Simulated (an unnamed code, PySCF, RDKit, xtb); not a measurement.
**B2Cl4F2: ranking a sample of isomers**

A sample of isomers of B2Cl4F2 is drawn. Aim: find which of them has the lowest free energy at 298.15 K, then its properties. The sample is small against all isomers, and the most stable one of this formula need not be in it.

The funnel: GFN2-xTB relaxations, single points with a density functional, relaxations at PBE0-D4/def2-SVP, harmonic vibrations (at GFN2-xTB), and a last energy at a higher level. All values are calculated.

4 further runs of the same task are left out: 4 set aside as unsound or not needed.

**1. Candidates**

Isomers were drawn by moving bonds and hydrogen atoms under normal valences; this is a sample, not all of them. O–O, O–halogen and N–halogen bonds and N–N–N chains are not drawn. That gives 12 candidates. 16 further drawn patterns joined in a later round (c079, c564, c415, c309, c654, c744, c447, c291 and others).

| label | SMILES | spin |
| --- | --- | --- |
| c143 | F[B-](=[Cl+])[B@-](F)(Cl)[Cl+]Cl | singlet |
| c147 | F[Cl+][B@-]1(F)[Cl+][B-]1(Cl)Cl | singlet |
| c234 | F[B@-]1([Cl+]Cl)[Cl+][B@-]1(F)Cl | singlet |
| c349 | F[B@-]1(Cl)[Cl+][B@@-](F)(Cl)[Cl+]1 | singlet |
| c452 | F[B-]1(Cl)[Cl+][B-](F)(Cl)[Cl+]1 | singlet |
| c477 | F[B@-]1(Cl)[Cl+][B@-](F)(Cl)[Cl+]1 | singlet |
| c525 | F[B-](=[Cl+])[Cl+][B-](F)(Cl)Cl | singlet |
| c529 | F[Cl+][B@-]1(Cl)[Cl+][B@@-]1(F)Cl | singlet |
| c536 | F[B@@-]1([Cl+]Cl)[Cl+][B@-]1(F)Cl | singlet |
| c787 | F[Cl+][B@-]1(Cl)[Cl+][B@-]1(F)Cl | singlet |
| c795 | F[B@-]1(Cl)[Cl+][Cl+][B@@-]1(F)Cl | singlet |
| c996 | F[B@-]1(Cl)[Cl+][Cl+][B@-]1(F)Cl | singlet |

Candidates are built by distance geometry, with a force field where one applies, in up to four conformers (letters a to d).

**2. Search with GFN2-xTB**

All 64 starts are relaxed the same way. One of them, c349a (drawn by moving bonds, embedded by distance geometry), in full:

start.xyz

```xyz
8
c349a
B     -0.703676     0.706690    -0.680773
B      1.722049     0.289564    -0.047725
Cl    -2.257494    -0.148305    -1.293172
Cl     0.128420    -0.269508     0.706842
Cl     2.956842    -1.043920     0.017164
Cl     0.822858     0.353913    -1.648016
F     -0.852970     2.141971    -0.274745
F      2.142239     1.622157     0.335462
```

Run with:

```console
$ xtb start.xyz --gfn 2 --opt
```

The log of the run, shortened:

```text
* xtb version 6.7.1
[...]
          :  # basis functions                  56          :
[...]
          :  # electrons                        48          :
[...]
          :  Hamiltonian                  GFN2-xTB          :
[...]
          :  net charge                          0          :
          :  unpaired electrons                  0          :
[...]
   *** convergence criteria satisfied after 15 iterations ***
[...]
   *** GEOMETRY OPTIMIZATION CONVERGED AFTER 16 ITERATIONS ***
[...]
   *** convergence criteria satisfied after 3 iterations ***
[...]
         ::                     SUMMARY                     ::
         :::::::::::::::::::::::::::::::::::::::::::::::::::::
         :: total energy             -30.337172541552 Eh    ::
         :: gradient norm              0.000929396341 Eh/a0 ::
         :: HOMO-LUMO gap              6.127323744834 eV    ::
         ::.................................................::
         :: SCC energy               -30.380253411354 Eh    ::
         :: -> isotropic ES            0.110432736943 Eh    ::
         :: -> anisotropic ES          0.000370545912 Eh    ::
         :: -> anisotropic XC         -0.007033083652 Eh    ::
         :: -> dispersion             -0.008935109865 Eh    ::
         :: repulsion energy           0.043080869801 Eh    ::
         :: add. restraining           0.000000000000 Eh    ::
         :: total charge               0.000000000000 e     ::
         :::::::::::::::::::::::::::::::::::::::::::::::::::::
[...]
        24        2.0000           -0.4628478             -12.5947 (HOMO)
        25                         -0.2376728              -6.4674 (LUMO)
[...]
     #   Z          covCN         q      C6AA      α(0)
     1   5 B        3.110     0.522    14.269     6.300
     2   5 B        3.110     0.522    14.269     6.300
     3  17 Cl       0.885    -0.213   105.840    15.739
     4  17 Cl       1.822    -0.059   101.012    15.376
     5  17 Cl       0.885    -0.213   105.836    15.739
     6  17 Cl       1.816    -0.061   101.093    15.383
     7   9 F        0.737    -0.250    11.770     4.052
     8   9 F        0.737    -0.249    11.763     4.050
[...]
     #   Z sym  total        # sym  WBO       # sym  WBO       # sym  WBO
 ---------------------------------------------------------------------------
     1   5 B    3.384 --     7 F    1.052     3 Cl   1.035     4 Cl   0.643
                             6 Cl   0.637
     2   5 B    3.384 --     8 F    1.053     5 Cl   1.035     6 Cl   0.640
                             4 Cl   0.639
     3  17 Cl   1.149 --     1 B    1.035
     4  17 Cl   1.451 --     1 B    0.643     2 B    0.639
     5  17 Cl   1.149 --     2 B    1.035
     6  17 Cl   1.448 --     2 B    0.640     1 B    0.637
     7   9 F    1.162 --     1 B    1.052
     8   9 F    1.163 --     2 B    1.053
 ---------------------------------------------------------------------------
[...]
molecular dipole:
                 x           y           z       tot (Debye)
 q only:        0.003       0.015       0.013
   full:        0.012       0.089       0.030       0.241
molecular quadrupole (traceless):
[...]
          | TOTAL ENERGY              -30.337172541552 Eh   |
          | GRADIENT NORM               0.000929396341 Eh/α |
          | HOMO-LUMO GAP               6.127323744834 eV   |
           -------------------------------------------------
[...]
```

**3. What the search left**

64 of the 64 relaxations converged; the search merged 14 into others by its test of bonds and energy. 50 distinct structures remain, the lowest 22 here:

| label | start | SMILES after | spin | energy (kcal/mol) | note |
| --- | --- | --- | --- | --- | --- |
| c646a | drawn | ClB(Cl)Cl.FB(F)Cl | singlet | -1.4 | fell apart |
| c646b | drawn | ClB(Cl)Cl.FB(F)Cl | singlet | -1.4 | fell apart |
| c529a | drawn | ClB(Cl)Cl.FB(F)Cl | singlet | -1.4 | fell apart |
| c787a | drawn | ClB(Cl)Cl.FB(F)Cl | singlet | -1.4 | fell apart |
| c079a | drawn | ClB(Cl)Cl.FB(F)Cl | singlet | -1.2 | fell apart |
| c079b | drawn | ClB(Cl)Cl.FB(F)Cl | singlet | -0.8 | fell apart |
| c744b | drawn | [F][B]1([F])[Cl][B]([Cl])([Cl])[Cl]1 ‡ | singlet | 0.0 |  |
| c996a | drawn | FB(Cl)Cl.FB(Cl)Cl | singlet | 0.8 | fell apart |
| c074b | drawn | FB(Cl)Cl.FB(Cl)Cl | singlet | 0.9 | fell apart |
| c795a | drawn | FB(Cl)Cl.FB(Cl)Cl | singlet | 1.2 | fell apart |
| c415b | drawn | FB(Cl)Cl.FB(Cl)Cl | singlet | 1.2 | fell apart |
| c795b | drawn | FB(Cl)Cl.FB(Cl)Cl | singlet | 1.2 | fell apart |
| c147a | drawn | FB(Cl)Cl.FB(Cl)Cl | singlet | 1.2 | fell apart |
| c452b | drawn | [F][B]1([Cl])[Cl][B]([F])([Cl])[Cl]1 ‡ | singlet | 1.9 |  |
| c477a | drawn | [F][B]1([Cl])[Cl][B]([F])([Cl])[Cl]1 ‡ | singlet | 2.0 |  |
| c415a | drawn | FB(Cl)Cl.FB(Cl)Cl | singlet | 2.1 | fell apart |
| c525b | drawn | FB(Cl)Cl.FB(Cl)Cl | singlet | 2.4 | fell apart |
| c525a | drawn | FB(Cl)Cl.FB(Cl)Cl | singlet | 2.5 | fell apart |
| c743a | drawn | ClCl.FB(F)B(Cl)Cl | singlet | 54.5 | fell apart |
| c494a | drawn | ClCl.FB(F)B(Cl)Cl | singlet | 54.6 | fell apart |
| c494b | drawn | ClCl.FB(F)B(Cl)Cl | singlet | 54.6 | fell apart |
| c743b | drawn | ClCl.FB(F)B(Cl)Cl | singlet | 54.8 | fell apart |

‡ marks the bonded skeleton alone, with all bonds drawn single: no Lewis structure was assigned that passes a check against the bond lengths.

**4. Single points on the low minima**

A choice of the minima (the low ones first, few conformers of a pattern, up to a cap) and the lowest that fell apart get a single point at r2SCAN-D4/def2-SVP on the tight-binding geometry, and one at HF/STO-3G for comparison. Some singlets are also tried as triplets at the same geometry (label ending in t). The first, c477a:

input.yaml

```yaml
crystal:
  periodic: [false, false, false]
  atoms:
    - {symbol: B, position_ang: [-0.781349, 0.764533, -0.790630]}
    - {symbol: B, position_ang: [1.762315, 0.134785, 0.075976]}
    - {symbol: Cl, position_ang: [-2.248921, 0.181738, -0.039029]}
    - {symbol: Cl, position_ang: [0.481346, 1.587384, 0.504998]}
    - {symbol: Cl, position_ang: [3.231574, 0.715334, -0.671905]}
    - {symbol: Cl, position_ang: [0.500652, -0.684564, -1.220032]}
    - {symbol: F, position_ang: [-0.879714, 1.564151, -1.843247]}
    - {symbol: F, position_ang: [1.857473, -0.665189, 1.128914]}
basis:
  gaussian: {orbitals: def2-SVP}
output: {orbitals: {seedname: orbitals}}
hamiltonian: {xc: r2scan, dispersion: d4}
scf: {lower_state_search: "off"}
```

Run with:

```console
$ dft run input.yaml --threads 2 --pin off --max-ram 6090MiB --events-out events.jsonl --progress --plain --runs-dir runs
```

The log of the run, shortened:

```text
Warning: RAYON_NUM_THREADS=2 ignored (pool sized by the plan → 2); use --threads N
Functional definition: r2SCAN
  name "r2SCAN"
[...]
1384 factors; their error is unknown
[...]
mean field -56857.20068506 eV, -2089.4635859813 hartree, gradient 2.0e-6 eV, S^2 0.000000; 0 other end points of the search recorded, 0 dependent functions left out
reference -56857.20069274 eV, -2089.4635862634 hartree; 48, 48 occupied and 80, 80 virtual orbitals, 1384 factors
Total energy: -56857.28650201 eV, -2089.4667396960 hartree
Checks for a lower state left out: stability, starts, cluster_reference, orbital_swaps, neighbouring_geometries, increment
```

Run time: 1 s. Hardware: 2 threads of AMD EPYC 9R45 (Zen 5), shared host; peak memory 0.2 GiB.

Relative energies in kcal/mol, each column from its lowest structure that stays in one piece:

| label | SMILES | spin | GFN2-xTB | HF/STO-3G | r2SCAN-D4/def2-SVP |
| --- | --- | --- | --- | --- | --- |
| c646a | ClB(Cl)Cl.FB(F)Cl | singlet | -1.4 | -2.9 | -11.4 |
| c744b | [F][B]1([F])[Cl][B]([Cl])([Cl])[Cl]1 ‡ | singlet | 0.0 | 4.7 | 0.0 |
| c452b | [F][B]1([Cl])[Cl][B]([F])([Cl])[Cl]1 ‡ | singlet | 1.9 | 0.1 | 0.0 |
| c477a | [F][B]1([Cl])[Cl][B]([F])([Cl])[Cl]1 ‡ | singlet | 2.0 | 0.0 | 0.0 |
| c546b | [Cl].[Cl][B][Cl].[F][B]([F])[Cl] ‡ | singlet | 72.4 | 183.8 | 96.7 |
| c744bt | [F][B]1([F])[Cl][B]([Cl])([Cl])[Cl]1 ‡ | triplet | – | – | 155.8 |
| c452bt | [F][B]1([Cl])[Cl][B]([F])([Cl])[Cl]1 ‡ | triplet | – | – | 158.0 |

‡ marks the bonded skeleton alone, with all bonds drawn single: no Lewis structure was assigned that passes a check against the bond lengths.

**5. A second relaxation of flagged starts**

The search flagged some starts as rearranged, broken or without a Lewis structure after GFN2-xTB; these are relaxed at r2SCAN-D4/def2-SVP instead (label ending in r). The first, c143ar:

input.yaml

```yaml
crystal:
  periodic: [false, false, false]
  atoms:
    - {symbol: B, position_ang: [-2.896370, 0.795489, -0.052939]}
    - {symbol: B, position_ang: [-1.807712, 0.654407, -1.349888]}
    - {symbol: Cl, position_ang: [-4.221518, -0.311885, 0.067235]}
    - {symbol: Cl, position_ang: [-2.778901, 0.896256, -2.942565]}
    - {symbol: Cl, position_ang: [-0.987527, -0.974412, -1.307325]}
    - {symbol: Cl, position_ang: [-0.058208, -2.840457, -1.284313]}
    - {symbol: F, position_ang: [-2.755429, 1.790321, 0.937148]}
    - {symbol: F, position_ang: [-0.828323, 1.701034, -1.197991]}
basis:
  gaussian: {orbitals: def2-SVP}
hamiltonian: {xc: {name: r2SCAN}, dispersion: d4}
relax: {f_tol: 0.01}
scf: {lower_state_search: off}
output: {orbitals: {seedname: orbitals}}
```

Run with:

```console
$ dft run input.yaml --threads 2 --pin off --max-ram 6090MiB --events-out events.jsonl --progress --plain --runs-dir runs
```

The log of the run, shortened:

```text
Warning: RAYON_NUM_THREADS=2 ignored (pool sized by the plan → 2); use --threads N
[...]
[... 2 set-up lines as earlier in the session ...]
[...]
1384 factors; their error is unknown
[...]
mean field -56851.62242443 eV, -2089.2585886841 hartree, gradient 2.6e-6 eV, S^2 0.000000; 0 other end points of the search recorded, 0 dependent functions left out
[...]
reference -56851.62243213 eV, -2089.2585889672 hartree; 48, 48 occupied and 80, 80 virtual orbitals, 1384 factors
relax step   1: F+E_penalty+E_count = -56851.70191323 eV  Δ(F+E_penalty+E_count) = +0.000e0 eV  max|allowed force component| = 6.081e0 eV/Å  Δτ_max = 0.0000 Å  (20 SCF iters, accepted)
[...]
relax step   4: F+E_penalty+E_count = -56853.67157853 eV  Δ(F+E_penalty+E_count) = -1.531e-1 eV  max|allowed force component| = 6.013e-1 eV/Å  Δτ_max = 0.1997 Å  (28 SCF iters, accepted)
[...]
Total energy: -56853.77766761 eV, -2089.3377924099 hartree
Atom 0 at    -2.826754     0.570688    -0.003932 Å, force     0.001436     0.001269    -0.001178 eV/Å
Atom 1 at    -1.824567     0.845532    -1.579268 Å, force    -0.001300     0.000057    -0.003881 eV/Å
Atom 2 at    -4.468391     0.008658    -0.058202 Å, force    -0.000598    -0.000289     0.000672 eV/Å
Atom 3 at    -2.764280     0.816595    -3.067663 Å, force     0.000604    -0.000625     0.002864 eV/Å
Atom 4 at    -1.330176    -0.869089    -0.803569 Å, force    -0.000174    -0.000858    -0.001712 eV/Å
Atom 5 at     0.124808    -2.643410    -1.250922 Å, force     0.000049     0.000078     0.000911 eV/Å
Atom 6 at    -2.344658     1.201712     1.037913 Å, force    -0.000889    -0.000392     0.001128 eV/Å
Atom 7 at    -0.899969     1.780068    -1.404995 Å, force     0.000873     0.000761     0.001196 eV/Å
Dipole moment:    -0.460731     0.294894     0.111824 e Å
Checks for a lower state left out: stability, starts, cluster_reference, orbital_swaps, neighbouring_geometries, increment
```

Wall time 17 s (2 threads of AMD EPYC 9R45 (Zen 5), shared host); peak memory 0.2 GiB.

Energies at r2SCAN-D4/def2-SVP after that relaxation, from the lowest structure of the screen (which was not relaxed at this level):

| label | SMILES | spin | energy (kcal/mol) |
| --- | --- | --- | --- |
| c143ar | [F][B]([Cl])[B]([F])([Cl])[Cl][Cl] ‡ | singlet | 80.9 |

‡ marks the bonded skeleton alone, with all bonds drawn single: no Lewis structure was assigned that passes a check against the bond lengths.

**6. Refinement at PBE0-D4/def2-SVP**

3 candidates are relaxed at PBE0-D4/def2-SVP (chosen among the lowest in one piece). The first, c477a:

input.yaml

```yaml
crystal:
  periodic: [false, false, false]
  atoms:
    - {symbol: B, position_ang: [-0.781349, 0.764533, -0.790630]}
    - {symbol: B, position_ang: [1.762315, 0.134785, 0.075976]}
    - {symbol: Cl, position_ang: [-2.248921, 0.181738, -0.039029]}
    - {symbol: Cl, position_ang: [0.481346, 1.587384, 0.504998]}
    - {symbol: Cl, position_ang: [3.231574, 0.715334, -0.671905]}
    - {symbol: Cl, position_ang: [0.500652, -0.684564, -1.220032]}
    - {symbol: F, position_ang: [-0.879714, 1.564151, -1.843247]}
    - {symbol: F, position_ang: [1.857473, -0.665189, 1.128914]}
basis:
  gaussian:
    orbitals: def2-SVP
hamiltonian:
  xc: {name: PBE0}
  dispersion: d4
scf:
  lower_state_search: off
relax:
  f_tol: 0.006
```

Run with:

```console
$ dft run input.yaml --threads 2 --pin off --max-ram 6090MiB --events-out events.jsonl --progress --plain --runs-dir runs
```

The log of the run, shortened:

```text
Warning: RAYON_NUM_THREADS=2 ignored (pool sized by the plan → 2); use --threads N
[...]
Functional definition: PBE0
  name "PBE0"
[...]
1314 factors; integrals over basis functions are off by at most 1.7e-4 eV
[...]
mean field -56839.99198043 eV, -2088.8311777506 hartree, gradient 1.8e-6 eV, S^2 0.000000; 0 other end points of the search recorded, 0 dependent functions left out
[...]
reference -56839.99200323 eV, -2088.8311785884 hartree; 48, 48 occupied and 80, 80 virtual orbitals, 1314 factors
relax step   1: F+E_penalty+E_count = -56840.30074307 eV  Δ(F+E_penalty+E_count) = +0.000e0 eV  max|allowed force component| = 3.397e-1 eV/Å  Δτ_max = 0.0000 Å  (15 SCF iters, accepted)
[...]
relax step   3: F+E_penalty+E_count = -56840.31777217 eV  Δ(F+E_penalty+E_count) = -4.753e-3 eV  max|allowed force component| = 1.958e-2 eV/Å  Δτ_max = 0.0134 Å  (20 SCF iters, accepted)
[...]
Total energy: -56840.31786585 eV, -2088.8431538186 hartree
Atom 0 at    -0.757036     0.773403    -0.799248 Å, force    -0.003883    -0.002851     0.003919 eV/Å
Atom 1 at     1.737840     0.126224     0.085388 Å, force     0.003024     0.002618    -0.003431 eV/Å
Atom 2 at    -2.220200     0.168793    -0.021089 Å, force     0.001177    -0.000192     0.000224 eV/Å
Atom 3 at     0.479693     1.601416     0.515776 Å, force     0.000386     0.000612     0.000654 eV/Å
Atom 4 at     3.202582     0.729410    -0.690857 Å, force    -0.001315     0.000156    -0.000234 eV/Å
Atom 5 at     0.501888    -0.700583    -1.231209 Å, force     0.000492    -0.000859    -0.000374 eV/Å
Atom 6 at    -0.861264     1.569446    -1.849479 Å, force     0.000830     0.003620    -0.004791 eV/Å
Atom 7 at     1.839873    -0.669938     1.135763 Å, force    -0.000710    -0.003103     0.004033 eV/Å
Dipole moment:     0.000307     0.000193    -0.000265 e Å
Checks for a lower state left out: stability, starts, cluster_reference, orbital_swaps, neighbouring_geometries, increment
```

Run time: 4.8 s. Hardware: 2 threads of AMD EPYC 9R45 (Zen 5), shared host; peak memory 0.33 GiB.

Energy change by step (eV): 0.0000, -0.0123, -0.0170, -0.0171.

After the run. Bond lengths: B1–Cl3 1.764 Å, B1–Cl4 1.986 Å, B2–Cl4 1.986 Å, B2–Cl5 1.764 Å, B1–Cl6 1.986 Å, B2–Cl6 1.986 Å, B1–F7 1.322 Å, B2–F8 1.322 Å. Some angles: Cl3–B1–Cl4 111.5°, Cl3–B1–Cl6 111.6°, Cl3–B1–F7 119.4°, Cl4–B1–Cl6 93.4°, Cl4–B1–F7 108.9°, Cl6–B1–F7 108.9°, B1–Cl4–B2 86.6°, Cl4–B2–Cl5 111.6°, Cl4–B2–Cl6 93.4°, Cl4–B2–F8 108.9°.

**7. Ranking at PBE0-D4/def2-SVP**

| label | spin | r2SCAN-D4/def2-SVP (kcal/mol) | PBE0-D4/def2-SVP, relaxed (kcal/mol) | time |
| --- | --- | --- | --- | --- |
| c744b | singlet | 0.0 | 0.0 | 6 s |
| c452b | singlet | 0.0 | 0.7 | 6 s |
| c477a | singlet | 0.0 | 0.7 | 4.8 s |

c744b: Bond lengths: B1–Cl3 1.983 Å, B2–Cl3 1.987 Å, B2–Cl4 1.766 Å, B2–Cl5 1.766 Å, B1–Cl6 1.984 Å, B2–Cl6 1.986 Å, B1–F7 1.321 Å, B1–F8 1.321 Å. Some angles: B1–Cl3–B2 86.6°, Cl3–B1–Cl6 93.5°, Cl3–B1–F7 110.0°, Cl3–B1–F8 110.0°, Cl6–B1–F7 110.0°, Cl6–B1–F8 110.0°, F7–B1–F8 120.1°, Cl3–B2–Cl4 110.3°, Cl3–B2–Cl5 110.3°, Cl3–B2–Cl6 93.3°.

c452b: Bond lengths: B1–Cl3 1.764 Å, B1–Cl4 1.986 Å, B2–Cl4 1.986 Å, B2–Cl5 1.764 Å, B1–Cl6 1.986 Å, B2–Cl6 1.986 Å, B1–F7 1.322 Å, B2–F8 1.322 Å. Some angles: Cl3–B1–Cl4 111.4°, Cl3–B1–Cl6 111.4°, Cl3–B1–F7 119.5°, Cl4–B1–Cl6 93.4°, Cl4–B1–F7 109.0°, Cl6–B1–F7 109.0°, B1–Cl4–B2 86.5°, Cl4–B2–Cl5 111.4°, Cl4–B2–Cl6 93.4°, Cl4–B2–F8 109.0°.

c477a: Bond lengths: B1–Cl3 1.764 Å, B1–Cl4 1.986 Å, B2–Cl4 1.986 Å, B2–Cl5 1.764 Å, B1–Cl6 1.986 Å, B2–Cl6 1.986 Å, B1–F7 1.322 Å, B2–F8 1.322 Å. Some angles: Cl3–B1–Cl4 111.5°, Cl3–B1–Cl6 111.6°, Cl3–B1–F7 119.4°, Cl4–B1–Cl6 93.4°, Cl4–B1–F7 108.9°, Cl6–B1–F7 108.9°, B1–Cl4–B2 86.6°, Cl4–B2–Cl5 111.6°, Cl4–B2–Cl6 93.4°, Cl4–B2–F8 108.9°.

**8. Are they minima? Harmonic frequencies**

The lowest few go on as finalists. In this search the thermal terms come from GFN2-xTB at its own nearest minimum. The first, c477a:

start.xyz

```xyz
8
c477a
B     -0.757036     0.773403    -0.799248
B      1.737840     0.126224     0.085388
Cl    -2.220200     0.168793    -0.021089
Cl     0.479693     1.601416     0.515776
Cl     3.202582     0.729410    -0.690857
Cl     0.501888    -0.700583    -1.231209
F     -0.861264     1.569446    -1.849479
F      1.839873    -0.669938     1.135763
```

Run with:

```console
$ xtb start.xyz --gfn 2 --ohess tight
```

The log of the run, shortened:

```text
* xtb version 6.7.1
[...]
          :  # basis functions                  56          :
[...]
          :  # electrons                        48          :
[...]
          :  Hamiltonian                  GFN2-xTB          :
[...]
          :  net charge                          0          :
          :  unpaired electrons                  0          :
[...]
   *** convergence criteria satisfied after 15 iterations ***
[...]
   *** GEOMETRY OPTIMIZATION CONVERGED AFTER 7 ITERATIONS ***
[...]
   *** convergence criteria satisfied after 3 iterations ***
[...]
         ::                     SUMMARY                     ::
         :::::::::::::::::::::::::::::::::::::::::::::::::::::
         :: total energy             -30.337101928400 Eh    ::
         :: gradient norm              0.000295967039 Eh/a0 ::
         :: HOMO-LUMO gap              6.115001685924 eV    ::
         ::.................................................::
         :: SCC energy               -30.380074298996 Eh    ::
         :: -> isotropic ES            0.110437835967 Eh    ::
         :: -> anisotropic ES          0.000464355191 Eh    ::
         :: -> anisotropic XC         -0.006999545544 Eh    ::
         :: -> dispersion             -0.008901717312 Eh    ::
         :: repulsion energy           0.042972370595 Eh    ::
         :: add. restraining           0.000000000000 Eh    ::
         :: total charge               0.000000000000 e     ::
         :::::::::::::::::::::::::::::::::::::::::::::::::::::
[...]
        24        2.0000           -0.4620647             -12.5734 (HOMO)
        25                         -0.2373421              -6.4584 (LUMO)
[...]
     #   Z          covCN         q      C6AA      α(0)
     1   5 B        3.111     0.522    14.270     6.301
     2   5 B        3.111     0.522    14.270     6.301
     3  17 Cl       0.885    -0.212   105.815    15.737
     4  17 Cl       1.822    -0.060   101.046    15.379
     5  17 Cl       0.885    -0.212   105.814    15.737
     6  17 Cl       1.822    -0.060   101.046    15.379
     7   9 F        0.737    -0.250    11.775     4.053
     8   9 F        0.737    -0.250    11.775     4.053
[...]
          | TOTAL ENERGY              -30.337101928459 Eh   |
          | TOTAL ENTHALPY            -30.309687134169 Eh   |
          | TOTAL FREE ENERGY         -30.356198858523 Eh   |
          | GRADIENT NORM               0.000296430297 Eh/α |
[...]
```

**9. Thermal terms of the finalists**

As xtb prints them, at 298.15 K, with its own treatment of low modes:

| label | SMILES | spin | lowest mode (cm⁻¹) | zero-point (kcal/mol) | G − E (kcal/mol) |
| --- | --- | --- | --- | --- | --- |
| c744b | [F][B]1([F])[Cl][B]([Cl])([Cl])[Cl]1 ‡ | singlet | 27 | 10.3 | -12.1 |
| c452b | [F][B]1([Cl])[Cl][B]([F])([Cl])[Cl]1 ‡ | singlet | 25 | 10.3 | -12.0 |
| c477a | [F][B]1([Cl])[Cl][B]([F])([Cl])[Cl]1 ‡ | singlet | 26 | 10.3 | -12.0 |

‡ marks the bonded skeleton alone, with all bonds drawn single: no Lewis structure was assigned that passes a check against the bond lengths.

[end of part 1 of 2]
